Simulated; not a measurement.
**BF₂H₃O (built from SMILES OB(F)F.[H][H]): search for a transition state**

Is there a first-order saddle for this four-centre ligand exchange, which should form B1–H6, O2–H5 and break B1–O2, H5–H6, and which two structures does it connect?

The runs use an electronic-structure code, Gaussian basis; PBE0-D4, def2-SVP first, then def2-TZVP.

31 further runs of the same task are left out: 31 set aside as unsound or not needed.

## (1) The system as given

The guess: 7 atoms, charge 0, spin multiplicity 1.

Atoms are counted from 1 here; the program's logs count them from 0.

Bond lengths: B1–F3 1.319 Å, B1–F4 1.310 Å, O2–H7 0.961 Å. Angles: F3–B1–F4 120.4°.

Coordinates:

```mol
BF2H3O
  3D, bonds by distance, orders not assigned

  7  3  0  0  0  0  0  0  0  0999 V2000
   -0.4771    0.4420   -0.0391 B   0  0
    1.1138   -0.2597   -0.2070 O   0  0
   -1.3014   -0.0627   -0.9365 F   0  0
   -0.4352    1.7339    0.1712 F   0  0
    0.3971   -0.6389    0.7849 H   0  0
   -0.4578   -0.4015    1.2181 H   0  0
    1.1604   -0.8131   -0.9916 H   0  0
  1  3  8  0
  1  4  8  0
  2  7  8  0
M  END
```

Distances that are to change: B1–H6 1.51 Å, O2–H5 1.28 Å, B1–O2 1.75 Å, H5–H6 0.99 Å.

## (2) Relaxing the guess with the reacting distances held

Contents of hold/in.yaml:

```yaml
crystal:
  periodic: [false, false, false]
  atoms:
    - {symbol: B, position_ang: [-0.477100, 0.442000, -0.039100]}
    - {symbol: O, position_ang: [1.113800, -0.259700, -0.207000]}
    - {symbol: F, position_ang: [-1.301400, -0.062700, -0.936500]}
    - {symbol: F, position_ang: [-0.435200, 1.733900, 0.171200]}
    - {symbol: H, position_ang: [0.397100, -0.638900, 0.784900]}
    - {symbol: H, position_ang: [-0.457800, -0.401500, 1.218100]}
    - {symbol: H, position_ang: [1.160400, -0.813100, -0.991600]}
basis:
  gaussian: {orbitals: def2-SVP}
hamiltonian: {xc: pbe0, dispersion: d4}
relax: {f_tol: 0.08, max_steps: 120, escape_saddle: false, constraints: [{distance: [0, 5]}, {distance: [1, 4]}, {distance: [0, 1]}, {distance: [4, 5]}]}
```

No record of the launch command was kept for these runs.

After this run come: Saddle search in the small basis; Saddle search in triple zeta; Checking the order of the point; Relaxing after a step of 0.30 Å one way along the mode; Relaxing after a step of 0.30 Å the other way along the mode.

Before running it: what results should come out? Wanted: imaginary mode; barrier from the start side; barrier from the end side; energy of the step; pairs that change; zero-point energy at the saddle.

**Answer**, as computed:

| quantity | value |
| --- | --- |
| imaginary mode | 1425i cm⁻¹ |
| barrier from the start side | 44.0 kcal/mol |
| barrier from the end side | 25.5 kcal/mol |
| energy of the step | +18.5 kcal/mol |
| pairs that change | B1–H6 formed, O2–H5 formed, B1–O2 loosened, H5–H6 broken |
| zero-point energy at the saddle | 1.090 eV |

What this shows: The point has a single imaginary mode (1425i cm⁻¹), as a transition state must. It joins the planned start and end. A bond meant to break is only loosened at the end: the products stay bound as an adduct. At PBE0-D4/def2-TZVP the electronic barrier is 44.0 kcal/mol, about 74 kT at 298 K, and the step runs 18.5 kcal/mol uphill. The barrier is thin enough for tunnelling; the leading (Wigner) term alone is a factor of 3.0 at 298 K.

Timing: 135 of the runs behind this (inputs of 2 to 7 atoms) took 0.1 to 63 s of wall time each (median 1.3 s), on 2 threads (processor not recorded). For example: PBE0-D4/def2-TZVP relaxation (4 runs, 2 to 5 atoms), 0.15 to 5.5 s each; PBE0-D4/def2-SVP (7 atoms), 6 s; PBE0-D4/def2-TZVP vibrational analysis (7 runs, 2 to 7 atoms), 0.2 to 53 s each; PBE0-D4/def2-TZVP (2 runs, 7 atoms), 46 to 63 s each. The times give a sense of scale, and aren't a controlled comparison. The program was a development build.
